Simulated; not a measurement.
# TePb2Se (ordered alloy on rocksalt lattice): from bands to localised orbitals

Where do the localised orbitals of TePb2Se (ordered alloy on rocksalt lattice) sit, how far are they spread, and how do the settings change that? The runs, in order: PBE, anion s p, 4×4×4; PBE, anion s p, 6×6×6; PBE, anion p, 4×4×4; PBE, all s p, disentangled, 4×4×4; r2SCAN, anion s p, 4×4×4; r2SCAN, all s p, disentangled, 4×4×4; r2SCAN, anion p, 4×4×4; HSE06, anion s p, 4×4×4; HSE06, anion p, 4×4×4 (level, trial orbitals, Wannier mesh).

Method: plane waves, PAW.

3 further runs of the same task are left out: 3 that didn't finish.

## Step 1: The system as given

Symmetry: R-3m, No. 166, trigonal system. Conventional cell: a = 4.495 Å, b = 4.495 Å, c = 21.997 Å, α = 90.00°, β = 90.00°, γ = 120.00°. Se (site symmetry -3m) has 6 Pb at 3.11 Å as nearest neighbours. Te (site symmetry -3m) has 6 Pb at 3.25 Å as nearest neighbours. Pb (site symmetry 3m) is surrounded by 3 Se at 3.11 Å and 3 Te at 3.25 Å.

Coordinates:

```cif
data_structure
_symmetry_space_group_name_H-M 'P 1'
_symmetry_Int_Tables_number 1
_cell_length_a 7.7779
_cell_length_b 7.7779
_cell_length_c 7.7779
_cell_angle_alpha 33.589
_cell_angle_beta 33.589
_cell_angle_gamma 33.589
_cell_volume 128.28
loop_
_atom_site_label
_atom_site_type_symbol
_atom_site_fract_x
_atom_site_fract_y
_atom_site_fract_z
_atom_site_occupancy
Se1 Se 0.00000 0.00000 0.00000 1
Te1 Te 0.50000 0.50000 0.50000 1
Pb1 Pb 0.25540 0.25540 0.25540 1
Pb2 Pb 0.74460 0.74460 0.74460 1
```

Cell and atoms come from an earlier r2SCAN relaxation. No run includes spin-orbit coupling, which matters for Pb, Te.

## Step 2: PBE, anion s p, 4×4×4

Contents of input.yaml:

```yaml
crystal:
  lattice:
    - [2.2473629599, 1.29751561, 7.3321901294]
    - [-2.2473629599, 1.29751561, 7.3321901294]
    - [0.0, -2.5950312196, 7.3321901295]
  atoms:
    - { symbol: Se, position: [1.0, 0.0, 0.0] }
    - { symbol: Te, position: [0.5, 0.5, 0.5] }
    - { symbol: Pb, position: [0.255404984, 0.255404984, 0.255404984] }
    - { symbol: Pb, position: [0.744595016, 0.744595016, 0.744595016] }
kpoints:
  mp_grid: { grid: [6, 6, 6] }
  band_path:
    path:
      - [[0.0, 0.0, 0.0], [0.5, 0.5, 0.5], [0.8124564104204, 0.1875435895796, 0.5]]
      - [[0.5, -0.1875435895796, 0.1875435895796], [0.5, 7.588316937894e-17, 3.444211519592e-17], [0.0, 0.0, 0.0], [0.3437717947898, -0.3437717947898, -3.996584409121e-18]]
      - [[0.6562282052102, -1.622879644034e-17, 0.3437717947898], [0.5, -1.416713730604e-16, 0.5], [0.0, 0.0, 0.0]]
    npoints: 10
hamiltonian:
  xc: pbe
scf:
  occupations: { method: fixed }
  n_extra_bands: 6
output:
  forces: false
  stress: false
  eigenvalues: true
  wannier:
    kmesh: [4, 4, 4]
    projections: [{ species: Se, l: s, shell: 4 }, { species: Se, l: p, shell: 4 }]
    minimise: true
    write_hr: true
    conv_tol: 1.0e-08
    max_iter: 3000
```

Started as:

```console
dft run input.yaml --threads 4 --pin off --max-ram 3686MiB --backend cpu --events-out ev --progress --plain --runs-dir out
```

Standard output:

```text
Warning: RAYON_NUM_THREADS=4 ignored (pool sized by the plan → 4); use --threads N
basis.fft_grid_basis auto: the FFT boxes are laid along the combinations [[1, 0, -1], [0, 1, -1], [0, 0, 1]] of the cell's own vectors, 4.495, 4.495 and 7.778 Å long. The dense box has 32×32×54 points. Along the cell's own vectors, as sized, it would have 54×54×54, 2.85 times as many. Of the 12 symmetry operations that the crystal satisfies within crystal.symmetry.tolerance (time reversal apart; of a slab, those that keep its plane) the dense box along the cell's own vectors carries 12, and the one as laid loses 8 of those. basis.fft_grid_basis: typed keeps the cell's own vectors: state it where this run's energies or levels are differenced outside the engine with another run's, or held beside a run that keeps those vectors.
scf.n_extra_bands = 6 over 30 filled bands (N_el = 60.0): the run solves 36 bands
Engine: dft, aarch64-unknown-linux-gnu
Pseudopotentials: kind: paw
Pseudopotential: Se, paw, valence charge 16, recommended cutoff 420 eV (normal), Se.paw
Pseudopotential: Te, paw, valence charge 16, recommended cutoff 420 eV (normal), Te.paw
Pseudopotential: Pb, paw, valence charge 14, recommended cutoff 420 eV (normal), Pb.paw
Functional definition: PBE
  parameter kappa = 0.804
  parameter beta = 0.06672455060314922
  exchange = pbe_x(kappa = kappa, mu = beta*pi^2/3)
  correlation = pbe_c(beta = beta)
Crystal: 4 atoms, lattice volume = 128.283 Å³
Basis set: ecut = 420 eV, 2491 PW (Γ), FFT grids on a1−a3, a2−a3, a3
Bands: 36, of which v1, the nominal top of the filled ones, is band 30 counted from 1 (29 counted from 0)
Symmetry: 12 space group operations
Space group: R-3m (ITA 166), of the structure as read, at distance tolerance 5.0e-5 Å
k-points: 32 of 216
Non-local potential: Se, projectors of the file, l = 0: 2, l = 1: 2, l = 2: 3, l = 3: 1
Non-local potential: Te, projectors of the file, l = 0: 2, l = 1: 2, l = 2: 2, l = 3: 2
Non-local potential: Pb, projectors of the file, l = 0: 2, l = 1: 2, l = 2: 2, l = 3: 2
PAW form: soft (Blöchl's): semilocal exchange-correlation on the pseudo side does not see the compensation charge
PAW one-centre angular grid: Se, 590 points (default); XC on 64 Gauss nodes
PAW one-centre angular grid: Te, 590 points (default); XC on 64 Gauss nodes
PAW one-centre angular grid: Pb, 590 points (default); XC on 64 Gauss nodes
Initial density: superposition of atomic densities (neutral atoms: chi_scale 0, normalization atom), corrected by the library's trained network
Initial wavefunctions: pseudopotential atomic-orbital guess
Functional: x = pbe(κ = 0.804, μ = 0.2195149727645171), c = pbe(β = 0.06672455060314922)
SCF iter   1: F=—  HF=-36263.779315 eV  |F-HF|=—  |Δ(HF+E_count)|=         —  Δρ=7.53e-4  dr2=1.60e-3  ethr=1.77e-3  ⟨swp⟩=5.0  Hψ=3896  notcnv=0  defer=108
preconditioner: auto → Resta (q_TF=auto, 2.404 Å⁻¹)  ε∞=3.1  [insulator: Δε(μ)=0.593 eV  Ē_g=14.181 eV  n_scr=28 (ndim 8)  ℏωp=20.7 eV  f_vac=0.019  ε∞_Penn≈3.1]
SCF iter   2: F=—  HF=-36263.776228 eV  |F-HF|=—  |Δ(HF+E_count)|=   3.09e-3  Δρ=3.86e-4  dr2=1.32e-4  ethr=2.66e-6  ⟨swp⟩=2.8  Hψ=2512  notcnv=0  defer=125
SCF iter   3: F=—  HF=-36263.776276 eV  |F-HF|=—  |Δ(HF+E_count)|=   4.77e-5  Δρ=2.13e-4  dr2=3.98e-5  ethr=2.21e-7  ⟨swp⟩=2.0  Hψ=2062  notcnv=0  defer=117
SCF iter   4: F=—  HF=-36263.776323 eV  |F-HF|=—  |Δ(HF+E_count)|=   4.77e-5  Δρ=5.23e-5  dr2=3.73e-6  ethr=6.63e-8  ⟨swp⟩=2.9  Hψ=1724  notcnv=0  defer=97
SCF iter   5: F=—  HF=-36263.776327 eV  |F-HF|=—  |Δ(HF+E_count)|=   3.55e-6  Δρ=2.05e-5  dr2=7.03e-7  ethr=6.21e-9  ⟨swp⟩=2.0  Hψ=2064  notcnv=0  defer=98
SCF iter   6: F=-36263.776328 eV  HF=-36263.776328 eV  |F-HF|=3.84e-8  |Δ(HF+E_count)|=   8.31e-7  Δρ=4.56e-6  dr2=3.27e-8  ethr=1.67e-10  ⟨swp⟩=8.2  Hψ=5362  notcnv=0
SCF 1 converged in 6 iterations: F = -36263.776328 eV  dr2 = 3.27e-8
NSCF: frozen V_eff on 73 k-points
NSCF: frozen V_eff on 16 k-points
the Wannier pass solved 16 of the 64 points of its mesh, and has the states at the others by symmetry: states obtained by the crystal's operations at points that were solved too leave a residual of 3.16e-13 eV (read by the count's bands and the next), within 8.33e-6 eV
SCF converged after 6 iterations
Free energy (F): -36263.776328 eV
Harris-Foulkes:  -36263.776328 eV  (|F-HF|=3.84e-8)
Internal energy: -36263.776328 eV  (E = F + TS)
E sigma→0 (E₀):  -36263.776328 eV
Fermi energy:    8.378321 eV
--- Per-component energies (eV) ---
  E_band       = -763.060258
  E_kinetic    = 872.821743
  E_local      = -6034.528721  (includes V_loc(G=0)·N_el)
  E_nonlocal   = -206.055920
  E_hartree    = 2948.348224
  E_xc         = -670.581966
  E_vxc        = -467.559498  (∫ρ·V_xc dr)
  E_paw        = -27381.271586  (= ΣΔE_a)
  E_vpaw       = -824.429116  (= ΣTr[D̂ρ^β])
  E_aug_tail   = -0.000752  (compensation charges beyond the density's cutoff)
  E_ewald      = -5792.507350
  E_smearing   = -0.000000  (= −TS)
  E_closure    = 0.000000  (closes the sum)
  Σ components = -36263.776328   (vs F -36263.776328, Δ=0.00e0)
--- Band table (eV; the first three rows and the last of 32) ---
  k-point 0: bands = ["-38.6474", "-38.6474", "-38.6364", "-38.6364", "-38.6314", "-27.6907", "-27.6906", "-27.6906", "-27.6762", "-27.6762", "-8.3529", "-8.3529", "-8.3364", "-8.3364", "-8.3338", "-8.3338", "-8.3338", "-8.3325", "-8.3112", "-8.3112", "-4.4821", "-2.6646", "-0.0972", "2.3813", "6.7112", "6.7112", "6.9326", "7.5843", "7.5843", "8.3783", "9.0288", "9.9339", "9.9339", "12.7370", "12.7370", "12.7570"]
  k-point 1: bands = ["-38.6474", "-38.6474", "-38.6364", "-38.6364", "-38.6314", "-27.6907", "-27.6906", "-27.6906", "-27.6762", "-27.6760", "-8.3638", "-8.3476", "-8.3418", "-8.3366", "-8.3364", "-8.3297", "-8.3282", "-8.3282", "-8.3157", "-8.3113", "-4.3228", "-2.5325", "0.0811", "1.8591", "5.7838", "6.4899", "6.7777", "7.2093", "7.4475", "7.6191", "10.0753", "10.5681", "10.9052", "12.0229", "12.3553", "12.4441"]
  k-point 2: bands = ["-38.6474", "-38.6473", "-38.6364", "-38.6364", "-38.6314", "-27.6908", "-27.6906", "-27.6904", "-27.6762", "-27.6756", "-8.3846", "-8.3578", "-8.3421", "-8.3387", "-8.3341", "-8.3275", "-8.3213", "-8.3167", "-8.3156", "-8.3094", "-3.9450", "-2.2115", "0.3338", "0.9877", "4.5766", "6.1032", "6.4383", "6.7177", "6.7270", "7.2247", "10.4167", "11.2598", "11.4916", "11.9443", "12.1433", "13.6136"]
  k-point 31: bands = ["-38.6474", "-38.6474", "-38.6364", "-38.6364", "-38.6314", "-27.6907", "-27.6906", "-27.6906", "-27.6762", "-27.6762", "-8.3463", "-8.3463", "-8.3407", "-8.3407", "-8.3345", "-8.3315", "-8.3300", "-8.3300", "-8.3173", "-8.3173", "-4.3729", "-3.0117", "0.8842", "1.4895", "6.7264", "6.7264", "7.4601", "7.4601", "7.4797", "7.6475", "10.4951", "10.7511", "11.0029", "11.0029", "11.1983", "11.1983"]
Wannier search: line search 1 of at most 3000: gauge-dependent spread (as the search counts it) 1.8927933 Å², largest recent change 7.2e-2 Å² and fall left 1.3e-3 Å² against conv_tol 1.0e-8 Å², 0 stops escaped
```

Run time: 9.8 s. Hardware: 4 threads of Arm Neoverse N1, shared host; peak memory 0.5 GiB.

wannier.win, as written (k points left out):

```
! dft wannier90 interface
! projections by site (counted from 0) and shell: 0 4S, 0 4P
! states of the run's bands (counted from 1): 21-21, combinations of 25-30
! their least projectability: 0.5538
num_bands = 4
num_wann  = 4
num_iter  = 2000
conv_tol = 1e-8
conv_window = 5
guiding_centres = true
write_hr = true

begin unit_cell_cart
Ang
  2.2473629599013925  1.2975156100267118  7.332190129404869
  -2.2473629599013925  1.2975156100267118  7.332190129404869
  0.0  -2.5950312195708767  7.332190129490262
end unit_cell_cart

begin atoms_frac
Se  1.0  0.0  0.0
Te  0.5  0.5  0.5
Pb  0.255404984  0.255404984  0.255404984
Pb  0.744595016  0.744595016  0.744595016
end atoms_frac

mp_grid = 4 4 4
```

wannier.win names the bands that the functions span: 21, combinations of 25-30 (counted from 1; 30 are filled). Combinations are drawn from entangled bands, so such a model needn't follow any one band.

The head of wannier.spreads.toml:

```toml
omega_i_ang2 = 17.501910883244477
omega_d_ang2 = 0.03066359806151002
omega_od_ang2 = 1.2782115313563034
omega_total_ang2 = 18.81078601266229
least_projectability = 0.5538463343902422
b_vectors_match_mmn = true
n_iter = 32
converged = true
rejected_fitted_steps = 1
```

The functions (centres in Å, on-site energies from the top of the filled bands):

```tsv
n	x	y	z	spread (Å²)	on-site (eV)	nearest atoms	distance (Å)
1	1.875	1.082	7.152	5.004	-4.423	Se1	0.47
2	2.247	1.298	7.839	3.798	-6.456	Se1	0.51
3	2.620	1.082	7.152	5.004	-4.423	Se1	0.47
4	2.247	1.728	7.152	5.004	-4.423	Se1	0.47
```

The largest hoppings ⟨m, 0|H|n, R⟩, one of each Hermitian pair (signs follow the phases of the functions):

```tsv
m	n	R	distance (Å)	t (eV)
2	4	0 0 0	0.81	-2.849
2	3	0 0 0	0.81	-2.849
1	2	0 0 0	0.81	-2.849
3	4	0 0 0	0.74	-1.845
1	4	0 0 0	0.74	-1.845
1	3	0 0 0	0.74	-1.845
1	1	1 0 -1	4.49	0.185
1	1	1 -1 0	4.49	0.185
```

Interpolated bands at the corners of the path, eV from the top of the filled bands:

```tsv
point	e1	e2	e3	e4
Γ	-12.86	-1.67	-1.67	-1.13
T	-12.75	-1.65	-1.65	-0.73
H_2	-12.00	-3.20	-3.02	-2.76
H_0	-12.00	-3.20	-3.02	-2.76
L	-12.09	-3.25	-2.44	-1.85
Γ	-12.86	-1.67	-1.67	-1.13
S_0	-12.00	-3.14	-2.99	-2.93
S_2	-12.00	-3.14	-2.99	-2.93
F	-12.09	-3.61	-2.65	-2.10
Γ	-12.86	-1.67	-1.67	-1.13
```

Along the path each interpolated band stays within 0.00, 0.84, 0.50, 0.69 eV of the nearest computed level, from the lowest band up.

## Step 3: PBE, anion s p, 6×6×6

input.yaml: that of step 2 with these lines changed.

```diff
@@ -28,3 +28,3 @@
   wannier:
-    kmesh: [4, 4, 4]
+    kmesh: [6, 6, 6]
     projections: [{ species: Se, l: s, shell: 4 }, { species: Se, l: p, shell: 4 }]
```

Started as:

```console
dft run input.yaml --threads 4 --pin off --max-ram 3686MiB --backend cpu --events-out ev --progress --plain --runs-dir out
```

Standard output (excerpt; [...] marks lines left out):

```text
Warning: RAYON_NUM_THREADS=4 ignored (pool sized by the plan → 4); use --threads N
[...]
scf.n_extra_bands = 6 over 30 filled bands (N_el = 60.0): the run solves 36 bands
[...]
[... 4 set-up lines as earlier in the session ...]
[...]
SCF converged after 6 iterations
Free energy (F): -36263.776328 eV
[...]
E sigma→0 (E₀):  -36263.776328 eV
Fermi energy:    8.378321 eV
[...]
--- Band table (eV; the first three rows and the last of 32) ---
[...]
Wannier search: line search 1 of at most 3000: gauge-dependent spread (as the search counts it) 1.9881127 Å², largest recent change 1.1e-1 Å² and fall left 7.6e-4 Å² against conv_tol 1.0e-8 Å², 0 stops escaped
```

Wall time 14 s (4 threads of Arm Neoverse N1, shared host); peak memory 0.64 GiB.

wannier.win names the bands that the functions span: 21, combinations of 25-30 (counted from 1; 30 are filled). Combinations are drawn from entangled bands, so such a model needn't follow any one band.

The head of wannier.spreads.toml:

```toml
omega_i_ang2 = 23.96588930394455
omega_d_ang2 = 0.02577467266801833
omega_od_ang2 = 1.3806031538367598
omega_total_ang2 = 25.372267130449327
least_projectability = 0.5371182972955233
b_vectors_match_mmn = true
n_iter = 35
converged = true
rejected_fitted_steps = 0
```

The functions (centres in Å, on-site energies from the top of the filled bands):

```tsv
n	x	y	z	spread (Å²)	on-site (eV)	nearest atoms	distance (Å)
1	2.584	1.492	7.504	6.767	-4.442	Se1	0.42
2	1.911	1.492	7.504	6.767	-4.442	Se1	0.42
3	2.247	1.298	6.835	5.070	-6.445	Se1	0.50
4	2.247	0.909	7.504	6.767	-4.442	Se1	0.42
```

Along the path each interpolated band stays within 0.00, 0.78, 0.45, 0.69 eV of the nearest computed level, from the lowest band up.

(Continued in part 2 of 3.)
